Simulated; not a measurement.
# PbW: a trial structure relaxed, part 2 of 2

Where does this trial cell of PbW go when cell and atoms are let free?

DFT PBE, scalar-relativistic, plane waves, PAW. Earlier steps stand in the parts before.

### 4 Full relaxation

The end of the coarse run is made exact in the group found at a tolerance of 0.06 Å and reduced to its primitive cell.

input.yaml reads:

```yaml
crystal:
  lattice:
    - [3.0152458809, 0.0, 0.0]
    - [-1.5076229405, 2.6112795316, 0.0]
    - [0.0, 0.0, 5.731552103]
  atoms:
    - { symbol: Pb, position: [0.0, 0.0, 0.0] }
    - { symbol: W, position: [0.0, 0.0, 0.5] }
basis:
  ecutwfc: 420
kpoints:
  mp_grid: { grid: [24, 24, 10] }
hamiltonian:
  xc: pbe
scf:
  occupations: { method: gaussian, width: 0.1 }
output:
  forces: true
  stress: true
  eigenvalues: true
  write_density: true
  write_potential: true
  elf: true
  volumetric_format: npy
relax:
  adjacent_minimum: "off"
  f_tol: 0.01
  max_steps: 80
  cell: { stress_tol: 0.05 }
```

The run is started by

```
$ dft run input.yaml --threads 1 --pin off --max-ram 2560MiB --backend cpu --events-out ev --progress --plain --runs-dir out
```

The program printed:

```text
Warning: RAYON_NUM_THREADS=1 ignored (pool sized by the plan → 1); use --threads N
Engine: dft, aarch64-unknown-linux-gnu
Pseudopotentials: kind: paw
Pseudopotential: Pb, paw, valence charge 14, recommended cutoff 420 eV (normal), Pb.paw
Pseudopotential: W, paw, valence charge 14, recommended cutoff 420 eV (normal), W.paw
Functional definition: PBE
  parameter kappa = 0.804
  parameter beta = 0.06672455060314922
  exchange = pbe_x(kappa = kappa, mu = beta*pi^2/3)
  correlation = pbe_c(beta = beta)
Crystal: 2 atoms, lattice volume = 45.128 Å³
Basis set: ecut = 420 eV, 847 PW (Γ), exchange–correlation on 48×48×80 points (8 copies of the dense FFT grid, shifted against one another)
Bands: 18, of which v1, the nominal top of the filled ones, is band 14 counted from 1 (13 counted from 0)
Symmetry: 24 space group operations
Space group: P6/mmm (ITA 191), of the structure as read, at distance tolerance 3.6e-5 Å
k-points: 366 of 5760
Non-local potential: Pb, projectors of the file, l = 0: 2, l = 1: 2, l = 2: 2, l = 3: 2
Non-local potential: W, projectors of the file, l = 0: 3, l = 1: 2, l = 2: 2, l = 3: 1
PAW form: soft (Blöchl's): semilocal exchange-correlation on the pseudo side does not see the compensation charge
PAW one-centre angular grid: Pb, 590 points (default); XC on 64 Gauss nodes
PAW one-centre angular grid: W, 590 points (default); XC on 64 Gauss nodes
Initial density: superposition of atomic densities (neutral atoms: chi_scale 0, normalization atom), corrected by the library's trained network
Initial wavefunctions: pseudopotential atomic-orbital guess
Functional: x = pbe(κ = 0.804, μ = 0.2195149727645171), c = pbe(β = 0.06672455060314922)
SCF iter   1: F=—  HF=-22288.170811 eV  |F-HF|=—  |Δ(HF+E_count)|=         —  Δρ=4.02e-3  dr2=1.71e-2  ethr=1.77e-3  ⟨swp⟩=5.9  Hψ=35210  notcnv=0
preconditioner: auto → Kerker (q_TF=auto, 2.520 Å⁻¹)  [metal: Δε(μ)=0.003 eV  Ē_g=12.746 eV  σ=0.100 eV  W_gap=0.02  n_scr=10 (ndim 8)  ℏωp=24.7 eV  f_vac=0.000  D(μ)=2.53/eV (n_scr^D=22)]
SCF iter   2: F=—  HF=-22288.168790 eV  |F-HF|=—  |Δ(HF+E_count)|=   2.02e-3  Δρ=1.71e-3  dr2=2.13e-3  ethr=6.11e-5  ⟨swp⟩=1.1  Hψ=9622  notcnv=0
SCF iter   3: F=—  HF=-22288.168686 eV  |F-HF|=—  |Δ(HF+E_count)|=   1.03e-4  Δρ=4.60e-4  dr2=5.67e-5  ethr=7.61e-6  ⟨swp⟩=2.0  Hψ=7494  notcnv=0
SCF iter   4: F=—  HF=-22288.168711 eV  |F-HF|=—  |Δ(HF+E_count)|=   2.43e-5  Δρ=7.35e-5  dr2=2.28e-6  ethr=2.02e-7  ⟨swp⟩=2.9  Hψ=12080  notcnv=0
SCF iter   5: F=—  HF=-22288.168711 eV  |F-HF|=—  |Δ(HF+E_count)|=   2.29e-7  Δρ=1.44e-5  dr2=1.27e-7  ethr=8.13e-9  ⟨swp⟩=1.8  Hψ=7555  notcnv=0
SCF iter   6: F=-22288.168711 eV  HF=-22288.168711 eV  |F-HF|=3.88e-9  |Δ(HF+E_count)|=   2.04e-9  Δρ=4.62e-6  dr2=1.18e-8  ethr=3.57e-10  ⟨swp⟩=10.8  Hψ=45801  notcnv=0
SCF 1 converged in 6 iterations: F = -22288.168711 eV  dr2 = 1.18e-8
relax step   1: F+E_penalty+E_count = -22288.16871088 eV  Δ(F+E_penalty+E_count) = +0.000e0 eV  max|allowed force component| = 1.643e-32 eV/Å  Δτ_max = 0.0000 Å  P = -0.092 GPa  Ω = 45.128 Å³  (6 SCF iters, dr2 threshold 1.00e-7 eV, accepted)
Crystal: 2 atoms, lattice volume = 44.971 Å³
Initial density: handed on by an earlier stage of this run
Initial wavefunctions: those handed on with the density
iter 1 solved again at ethr=4.01e-5 eV; its pass at ethr=3.10e-3 eV (dr2=1.12e-2 eV) is discarded
SCF iter   1: F=—  HF=-22288.179018 eV  |F-HF|=—  |Δ(HF+E_count)|=         —  Δρ=3.69e-3  dr2=1.16e-2  ethr=4.01e-5  ⟨swp⟩=1.2  Hψ=40772  notcnv=0
preconditioner: auto → Kerker (q_TF=auto, 2.521 Å⁻¹)  [metal: Δε(μ)=0.003 eV  Ē_g=12.833 eV  σ=0.100 eV  W_gap=0.02  n_scr=10 (ndim 8)  ℏωp=24.8 eV  f_vac=0.000  D(μ)=2.64/eV (n_scr^D=36)]
SCF iter   2: F=—  HF=-22288.176839 eV  |F-HF|=—  |Δ(HF+E_count)|=   2.18e-3  Δρ=2.15e-3  dr2=3.96e-3  ethr=4.01e-5  ⟨swp⟩=1.0  Hψ=6588  notcnv=0
SCF iter   3: F=—  HF=-22288.175658 eV  |F-HF|=—  |Δ(HF+E_count)|=   1.18e-3  Δρ=3.94e-4  dr2=9.91e-5  ethr=1.41e-5  ⟨swp⟩=2.1  Hψ=7774  notcnv=0
SCF iter   4: F=—  HF=-22288.175639 eV  |F-HF|=—  |Δ(HF+E_count)|=   1.92e-5  Δρ=9.55e-5  dr2=4.32e-6  ethr=3.54e-7  ⟨swp⟩=2.6  Hψ=10605  notcnv=0
SCF iter   5: F=—  HF=-22288.175639 eV  |F-HF|=—  |Δ(HF+E_count)|=   4.55e-8  Δρ=2.16e-5  dr2=2.60e-7  ethr=1.54e-8  ⟨swp⟩=2.1  Hψ=8059  notcnv=0
SCF iter   6: F=-22288.175639 eV  HF=-22288.175639 eV  |F-HF|=9.35e-10  |Δ(HF+E_count)|=   8.19e-9  Δρ=4.66e-6  dr2=1.05e-8  ethr=7.14e-10  ⟨swp⟩=10.9  Hψ=46601  notcnv=0
SCF 2 converged in 6 iterations: F = -22288.175639 eV  dr2 = 1.05e-8
relax step   2: F+E_penalty+E_count = -22288.17563874 eV  Δ(F+E_penalty+E_count) = -6.928e-3 eV  max|allowed force component| = 9.039e-32 eV/Å  Δτ_max = 0.0000 Å  P = +0.719 GPa  Ω = 44.971 Å³  energy of the carried Pulay correction = +3.471e-5 eV  (6 SCF iters, dr2 threshold 2.00e-7 eV, accepted)
Crystal: 2 atoms, lattice volume = 45.397 Å³
iter 1 solved again at ethr=3.08e-6 eV; its pass at ethr=3.10e-3 eV (dr2=8.62e-4 eV) is discarded
SCF iter   1: F=—  HF=-22288.176781 eV  |F-HF|=—  |Δ(HF+E_count)|=         —  Δρ=8.68e-4  dr2=8.53e-4  ethr=3.08e-6  ⟨swp⟩=1.7  Hψ=40262  notcnv=0
preconditioner: auto → Kerker (q_TF=auto, 2.517 Å⁻¹)  [metal: Δε(μ)=0.005 eV  Ē_g=12.755 eV  σ=0.100 eV  W_gap=0.03  n_scr=10 (ndim 8)  ℏωp=24.6 eV  f_vac=0.000  D(μ)=2.67/eV (n_scr^D=36)]
SCF iter   2: F=—  HF=-22288.176640 eV  |F-HF|=—  |Δ(HF+E_count)|=   1.42e-4  Δρ=4.86e-4  dr2=2.35e-4  ethr=3.05e-6  ⟨swp⟩=1.0  Hψ=6588  notcnv=0
SCF iter   3: F=—  HF=-22288.176579 eV  |F-HF|=—  |Δ(HF+E_count)|=   6.08e-5  Δρ=1.02e-4  dr2=6.04e-6  ethr=8.41e-7  ⟨swp⟩=1.7  Hψ=7280  notcnv=0
SCF iter   4: F=—  HF=-22288.176567 eV  |F-HF|=—  |Δ(HF+E_count)|=   1.14e-5  Δρ=2.54e-5  dr2=3.13e-7  ethr=2.16e-8  ⟨swp⟩=2.3  Hψ=8730  notcnv=0
SCF iter   5: F=-22288.176567 eV  HF=-22288.176567 eV  |F-HF|=2.16e-9  |Δ(HF+E_count)|=   2.20e-8  Δρ=5.83e-6  dr2=1.74e-8  ethr=7.14e-10  ⟨swp⟩=10.4  Hψ=45907  notcnv=0
SCF 3 converged in 5 iterations: F = -22288.176567 eV  dr2 = 1.74e-8
relax step   3: F+E_penalty+E_count = -22288.17656743 eV  Δ(F+E_penalty+E_count) = -9.287e-4 eV  max|allowed force component| = 6.574e-32 eV/Å  Δτ_max = 0.0000 Å  P = -0.517 GPa  Ω = 45.397 Å³  energy of the carried Pulay correction = -5.209e-5 eV  (5 SCF iters, dr2 threshold 2.00e-7 eV, accepted)
Crystal: 2 atoms, lattice volume = 45.174 Å³
iter 1 solved again at ethr=1.25e-6 eV; its pass at ethr=3.10e-3 eV (dr2=3.51e-4 eV) is discarded
SCF iter   1: F=—  HF=-22288.177014 eV  |F-HF|=—  |Δ(HF+E_count)|=         —  Δρ=3.87e-4  dr2=3.90e-4  ethr=1.25e-6  ⟨swp⟩=2.1  Hψ=39105  notcnv=0
preconditioner: auto → Kerker (q_TF=auto, 2.519 Å⁻¹)  [metal: Δε(μ)=0.002 eV  Ē_g=12.762 eV  σ=0.100 eV  W_gap=0.01  n_scr=10 (ndim 8)  ℏωp=24.7 eV  f_vac=0.000  D(μ)=2.69/eV (n_scr^D=36)]
SCF iter   2: F=—  HF=-22288.176971 eV  |F-HF|=—  |Δ(HF+E_count)|=   4.30e-5  Δρ=1.84e-4  dr2=7.93e-5  ethr=1.25e-6  ⟨swp⟩=1.0  Hψ=6599  notcnv=0
SCF iter   3: F=—  HF=-22288.176947 eV  |F-HF|=—  |Δ(HF+E_count)|=   2.44e-5  Δρ=6.30e-5  dr2=5.96e-6  ethr=2.83e-7  ⟨swp⟩=1.1  Hψ=6610  notcnv=0
SCF iter   4: F=-22288.176945 eV  HF=-22288.176945 eV  |F-HF|=6.98e-8  |Δ(HF+E_count)|=   1.44e-6  Δρ=1.32e-5  dr2=1.10e-7  ethr=7.14e-10  ⟨swp⟩=10.0  Hψ=51439  notcnv=0
SCF 4 converged in 4 iterations: F = -22288.176945 eV  dr2 = 1.10e-7
relax step   4: F+E_penalty+E_count = -22288.17694521 eV  Δ(F+E_penalty+E_count) = -3.778e-4 eV  max|allowed force component| = 1.397e-31 eV/Å  Δτ_max = 0.0000 Å  P = +0.028 GPa  Ω = 45.174 Å³  energy of the carried Pulay correction = -7.198e-6 eV  (4 SCF iters, dr2 threshold 2.00e-7 eV, accepted)
Crystal: 2 atoms, lattice volume = 45.188 Å³
iter 1 solved again at ethr=2.15e-8 eV; its pass at ethr=3.10e-3 eV (dr2=6.02e-6 eV) is discarded
SCF iter   1: F=—  HF=-22288.176961 eV  |F-HF|=—  |Δ(HF+E_count)|=         —  Δρ=7.79e-5  dr2=8.00e-6  ethr=2.15e-8  ⟨swp⟩=2.4  Hψ=39187  notcnv=0
preconditioner: auto → Kerker (q_TF=auto, 2.519 Å⁻¹)  [metal: Δε(μ)=0.001 eV  Ē_g=12.778 eV  σ=0.100 eV  W_gap=0.00  n_scr=10 (ndim 8)  ℏωp=24.7 eV  f_vac=0.000  D(μ)=2.68/eV (n_scr^D=36)]
SCF iter   2: F=—  HF=-22288.176949 eV  |F-HF|=—  |Δ(HF+E_count)|=   1.23e-5  Δρ=3.81e-5  dr2=1.67e-6  ethr=2.15e-8  ⟨swp⟩=1.4  Hψ=6785  notcnv=0
SCF iter   3: F=—  HF=-22288.176948 eV  |F-HF|=—  |Δ(HF+E_count)|=   3.97e-7  Δρ=1.12e-5  dr2=1.30e-7  ethr=5.97e-9  ⟨swp⟩=1.3  Hψ=6713  notcnv=0
SCF iter   4: F=-22288.176948 eV  HF=-22288.176948 eV  |F-HF|=2.05e-9  |Δ(HF+E_count)|=   3.99e-8  Δρ=2.67e-6  dr2=4.14e-9  ethr=6.19e-11  ⟨swp⟩=9.9  Hψ=42841  notcnv=0
SCF 5 converged in 4 iterations: F = -22288.176948 eV  dr2 = 4.14e-9
relax step   5: F+E_penalty+E_count = -22288.17694820 eV  Δ(F+E_penalty+E_count) = -2.982e-6 eV  max|allowed force component| = 1.315e-31 eV/Å  Δτ_max = 0.0000 Å  P = -0.000 GPa  Ω = 45.188 Å³  energy of the carried Pulay correction = -1.009e-5 eV  (4 SCF iters, dr2 threshold 1.73e-8 eV, accepted)
Initial wavefunctions: pseudopotential atomic-orbital guess (no wavefunctions were taken with the density)
iter 1 solved again at ethr=5.42e-9 eV; its pass at ethr=3.10e-3 eV (dr2=1.52e-6 eV) is discarded
SCF iter   1: F=—  HF=-22288.176968 eV  |F-HF|=—  |Δ(HF+E_count)|=         —  Δρ=5.42e-5  dr2=6.86e-8  ethr=5.42e-9  ⟨swp⟩=3.9  Hψ=56506  notcnv=0
preconditioner: auto → Kerker (q_TF=auto, 2.519 Å⁻¹)  [metal: Δε(μ)=0.001 eV  Ē_g=12.777 eV  σ=0.100 eV  W_gap=0.01  n_scr=10 (ndim 8)  ℏωp=24.7 eV  f_vac=0.000  D(μ)=2.68/eV (n_scr^D=36)]
SCF iter   2: F=—  HF=-22288.176961 eV  |F-HF|=—  |Δ(HF+E_count)|=   7.15e-6  Δρ=2.77e-5  dr2=1.87e-8  ethr=2.45e-10  ⟨swp⟩=2.2  Hψ=8911  notcnv=0
SCF iter   3: F=—  HF=-22288.176962 eV  |F-HF|=—  |Δ(HF+E_count)|=   1.21e-6  Δρ=7.83e-7  dr2=2.32e-10  ethr=6.67e-11  ⟨swp⟩=2.8  Hψ=11760  notcnv=0
SCF iter   4: F=-22288.176962 eV  HF=-22288.176962 eV  |F-HF|=0.00e0  |Δ(HF+E_count)|=  1.09e-11  Δρ=1.70e-7  dr2=1.52e-11  ethr=1.00e-12  ⟨swp⟩=8.4  Hψ=34858  notcnv=0
SCF 6 converged in 4 iterations: F = -22288.176962 eV  dr2 = 1.52e-11
relax step   6: F+E_penalty+E_count = -22288.17696249 eV  Δ(F+E_penalty+E_count) = -1.429e-5 eV  max|allowed force component| = 1.315e-31 eV/Å  Δτ_max = 0.0000 Å  P = -0.000 GPa  Ω = 45.188 Å³  stress off target by 3.08e-3 GPa  SCF on the basis re-selected at this cell (its energy is not comparable with the rows above)  (4 SCF iters)
basis re-selected at this cell: Δ(F+E_penalty+E_count) = -1.429e-5 eV, ΔP = -0.000 GPa vs the last step (what re-selecting the basis moved, of the pressure what is left beyond the Pulay correction that the steps carried, after the strain that the cell walked since its last selection, with what the two solves' SCF thresholds leave and, on support functions, any second-order correction that the steps lacked; it is no measure of the basis error at this ecutwfc). This SCF's stress stands 3.08e-3 GPa from its target on what of the cell is left free (relax.cell.stress_tol is 5.00e-2 GPa) and its largest allowed force component is 1.31e-31 eV/Å (relax.f_tol is 1.00e-2 eV/Å): within both
SCF converged after 4 iterations
Free energy (F): -22288.176962 eV
Harris-Foulkes:  -22288.176962 eV  (|F-HF|=0.00e0)
Internal energy: -22288.163566 eV  (E = F + TS)
E sigma→0 (E₀):  -22288.170264 eV
Entropy (-TS):   -0.013396 eV (-6.698 meV/atom)
Fermi energy:    15.282946 eV
--- Per-component energies (eV) ---
  E_band       = -158.612916
  E_kinetic    = 736.881270
  E_local      = -1719.951333  (includes V_loc(G=0)·N_el)
  E_nonlocal   = 352.380646
  E_hartree    = 651.715272
  E_xc         = -485.269856
  E_vxc        = -368.319958  (∫ρ·V_xc dr)
  E_paw        = -18970.063832  (= ΣΔE_a)
  E_vpaw       = -463.033971  (= ΣTr[D̂ρ^β])
  E_aug_tail   = -0.000003  (compensation charges beyond the density's cutoff)
  E_ewald      = -2853.855730
  E_smearing   = -0.013396  (= −TS)
  E_closure    = 0.000000  (closes the sum)
  Σ components = -22288.176962   (vs F -22288.176962, Δ=0.00e0)
--- Forces (eV/Å), atoms counted from 1 ---
  atom   1  Pb     0.00000000     0.00000000     0.00000000
  atom   2  W      0.00000000     0.00000000     0.00000000
  max |Σ_I F_I| component: 9.20e-31 eV/Å
--- Stress (GPa, compression-positive) ---
       -0.002223      -0.000000       0.000000
       -0.000000      -0.002223       0.000000
        0.000000       0.000000       0.003084
  P = ⅓ Tr σ = -0.0005 GPa (-0.005 kbar)
--- Band table (eV; the first three rows and the last of 366) ---
  k-point 0: bands = ["-58.7691", "-23.1450", "-22.5948", "-22.5948", "-2.5312", "-2.3483", "-2.3483", "-1.6620", "-1.6620", "2.4901", "9.7769", "11.2460", "15.2365", "15.2365", "15.4825", "17.4309", "17.4309", "24.1150"]
  k-point 1: bands = ["-58.7691", "-23.1453", "-22.5948", "-22.5948", "-2.5290", "-2.3483", "-2.3483", "-1.6618", "-1.6618", "2.5174", "9.5581", "11.3572", "15.2361", "15.2361", "15.6739", "17.4190", "17.4190", "23.7935"]
  k-point 2: bands = ["-58.7691", "-23.1459", "-22.5948", "-22.5948", "-2.5230", "-2.3482", "-2.3482", "-1.6612", "-1.6612", "2.5915", "9.0993", "11.5383", "15.2353", "15.2353", "16.2089", "17.3883", "17.3883", "22.9825"]
  k-point 365: bands = ["-58.7289", "-23.0665", "-22.9631", "-22.9631", "-2.0586", "-2.0586", "-2.0248", "-2.0248", "-1.7606", "9.3064", "12.4699", "12.4699", "13.3721", "14.1592", "14.1592", "15.8501", "15.8501", "20.0867"]
--- Relaxed structure (5 steps of the walk, 5 accepted, 1 SCFs on fresh bases) ---
  F+E_penalty+E_count = -22288.17696249 eV   max|allowed force component| = 1.315e-31 eV/Å   (the final SCF, on the basis selected at the relaxed cell)
  cell:  # Å, volume = 45.1883 Å³
    - [2.993030225208335, 2.8654950502155743e-11, 0.0]
    - [-1.496515112628983, 2.59204020931075, 0.0]
    - [0.0, 0.0, 5.824698322117408]
  atoms:
    - { symbol: Pb, position: [2.4830991844228877e-36, 2.304820684050256e-36, 0.0] }
    - { symbol: W, position: [-2.4830991844228877e-36, -2.304820684050256e-36, 0.49999999999999994] }
```

Wall time 77 s (1 thread of Arm Neoverse V2, shared host); peak memory 0.55 GiB.

Step by step:

```csv
step,E - E(step 1) (eV/cell),largest force component (eV/Å),pressure (GPa),volume (Å³)
1,0.0000,0.0000,-0.09,45.13
2,-0.0069,0.0000,0.72,44.97
3,-0.0079,0.0000,-0.52,45.40
4,-0.0082,0.0000,0.03,45.17
5,-0.0082,0.0000,0.00,45.19
6,-0.0083,0.0000,0.00,45.19
```

Step 1 is the start. Step 6 repeats the geometry before it on a plane-wave basis chosen anew for that cell, so its energy need not be comparable with the rows above.

|  | before | after | change |
| --- | --- | --- | --- |
| a (Å) | 3.015 | 2.993 | -0.7 % |
| b (Å) | 3.015 | 2.993 | -0.7 % |
| c (Å) | 5.732 | 5.825 | +1.6 % |
| volume (Å³/atom) | 22.56 | 22.59 | +0.1 % |
| shortest distance (Å) | 2.866 | 2.912 | +1.6 % |
| space group (0.01 Å) | P6/mmm | P6/mmm | same |

Forces and stress were held to the start's 24 operations: a distortion of lower symmetry was not tested.

Density in a lattice plane of the grid's cell (edges 2.99 and 5.82 Å, at 0.000 of the third edge), which holds Pb and W.

Ten even steps from ' ' (0.10 e/Å³) to '@' (10.40 e/Å³):
```
##++--..          ..--++
--::..              ..::
..                      
                        
                        
                        
....                  ..
----..              ..--
====--..          ..--==
--====::          ::====
====--..          ..--==
----..              ..--
....                  ..
                        
                        
                        
..                      
--::..              ..::
##++--..          ..--++
@@##==..          ..==##
```
Columns run along the first of these edges and rows up along the second, over one cell in 12 and 20 even steps from the bottom left corner. Atoms in the plane (fractional): Pb at (0.00, 0.00), W at (1.00, 0.50).

ELF in the same plane.

Ten even steps from '0' (0.00) to '9' (0.74):
```
002443334420
234543334543
555443234455
555432223455
655432223455
333333333333
653224442235
997424542479
479634543697
038844544883
479634543697
997424542479
653224442235
333333333333
655432223455
555432223455
555443234455
234543334543
002443334420
001454345410
```
Columns run along the first of these edges and rows up along the second, over one cell in 12 and 20 even steps from the bottom left corner. Atoms in the plane (fractional): Pb at (0.00, 0.00), W at (1.00, 0.50).

Both are smooth fields of the valence electrons: close to the nuclei they are not physical.

Maxima of ELF outside the ion cores: 0.52 between the atoms, 1.8 Å from W; 0.48 on the Pb–W line, 1.4 Å from Pb.

### 5 Variant: ecutwfc 250 eV, lower_state_search standard

input.yaml reads:

```yaml
crystal:
  lattice:
    - [2.9930302252, 0.0, 0.0]
    - [-1.4965151126, 2.5920402093, 0.0]
    - [0.0, 0.0, 5.8246983221]
  atoms:
    - { symbol: Pb, position: [0.0, 0.0, 0.0] }
    - { symbol: W, position: [0.0, 0.0, 0.5] }
basis:
  ecutwfc: "250 eV"
kpoints:
  mp_grid: { grid: [24, 24, 10] }
hamiltonian:
  xc: pbe
scf:
  occupations: { method: gaussian, width: 0.1 }
  lower_state_search: standard
output:
  forces: true
  eigenvalues: true
  stress: true
```

The run is started by

```
$ dft run input.yaml --threads 1 --pin off --max-ram 2560MiB --backend cpu --events-out ev --progress --plain --runs-dir out
```

The program printed, cut to the lines that bear on the results:

```text
Warning: basis.ecutwfc = 250 eV is below the records' recommended 420 eV, and the density's cutoff is lower with it unless basis.ecutrho_ratio is high enough to keep the records' density cutoff: compare with a run at a higher cutoff
Warning: RAYON_NUM_THREADS=1 ignored (pool sized by the plan → 1); use --threads N
[...]
[... 4 set-up lines as earlier in the session ...]
[...]
Crystal: 2 atoms, lattice volume = 45.188 Å³
Basis set: ecut = 250 eV, 411 PW (Γ), exchange–correlation on 32×32×64 points (8 copies of the dense FFT grid, shifted against one another)
Bands: 18, of which v1, the nominal top of the filled ones, is band 14 counted from 1 (13 counted from 0)
[... 2 set-up lines as earlier in the session ...]
k-points: 366 of 5760
[...]
SCF iter   1: F=—  HF=-22287.078153 eV  |F-HF|=—  |Δ(HF+E_count)|=         —  Δρ=1.77e-2  dr2=6.31e-2  ethr=1.77e-3  ⟨swp⟩=5.7  Hψ=33529  notcnv=0
[...]
SCF iter   7: F=-22287.059961 eV  HF=-22287.059961 eV  |F-HF|=1.17e-9  |Δ(HF+E_count)|=   1.03e-8  Δρ=2.96e-6  dr2=4.48e-9  ethr=3.57e-10  ⟨swp⟩=4.0  Hψ=20110  notcnv=0
[...]
SCF converged after 7 iterations
Free energy (F): -22287.059961 eV
[...]
E sigma→0 (E₀):  -22287.053184 eV
Entropy (-TS):   -0.013555 eV (-6.777 meV/atom)
Fermi energy:    15.316175 eV
[...]
--- Forces (eV/Å), atoms counted from 1 ---
  atom   1  Pb    -0.00000000     0.00000000     0.00000000
  atom   2  W      0.00000000    -0.00000000     0.00000000
[...]
--- Stress (GPa, compression-positive) ---
        0.163737       0.000000       0.000000
       -0.000000       0.163737       0.000000
        0.000000       0.000000       0.411183
  P = ⅓ Tr σ = 0.2462 GPa (2.462 kbar)
--- Band table (eV; the first three rows and the last of 366) ---
  k-point 0: bands = ["-58.9710", "-23.2454", "-22.6870", "-22.6870", "-2.7152", "-2.5349", "-2.5349", "-1.8567", "-1.8567", "2.4637", "9.7953", "11.2803", "15.2607", "15.2607", "15.4810", "17.4410", "17.4410", "24.1498"]
[...]
```

Wall time 6.2 s (1 thread of Arm Neoverse V2, shared host); peak memory 0.39 GiB.

| run | ending | energy change | pressure (GPa) | gap (eV) | force (eV/Å) | cycles | time |
| --- | --- | --- | --- | --- | --- | --- | --- |
| step 4 | converged | 0 | 0.0 | 0.00 | 0.00 | - | 77 s |
| variant | converged | +558.5 meV/atom | 0.2 | 0.00 | 0.00 | 7 | 6.2 s |

Changing the cutoff and search for lower states moves the energy by +558.5 meV/atom. The log warns that the cutoff is under what these potentials recommend, so the shift holds truncation error.

### 6 Summary of results

This closing draws on all 2 parts. Changes of volume or cell count from the first structure of part 1.

```
                              quantity                                                                       value
symmetry at the end (tolerance 0.05 Å)                                                space group P6/mmm (No. 191)
                     conventional cell  a = 2.993 Å, b = 2.993 Å, c = 5.825 Å, α = 90.00°, β = 90.00°, γ = 120.00°
                                volume                                                               22.59 Å³/atom
              energy over the elements                                                               +1.53 eV/atom
                       gap on the mesh                                                                none (metal)
```

The space group P6/mmm (No. 191) is kept, and the volume per atom shrinks by 22.2 % from the first guess. With a positive formation energy it can't be a ground state. No finished test with a distortion of lower symmetry is shown, so the end may be a saddle point. Spin-orbit coupling is left out for Pb, W.
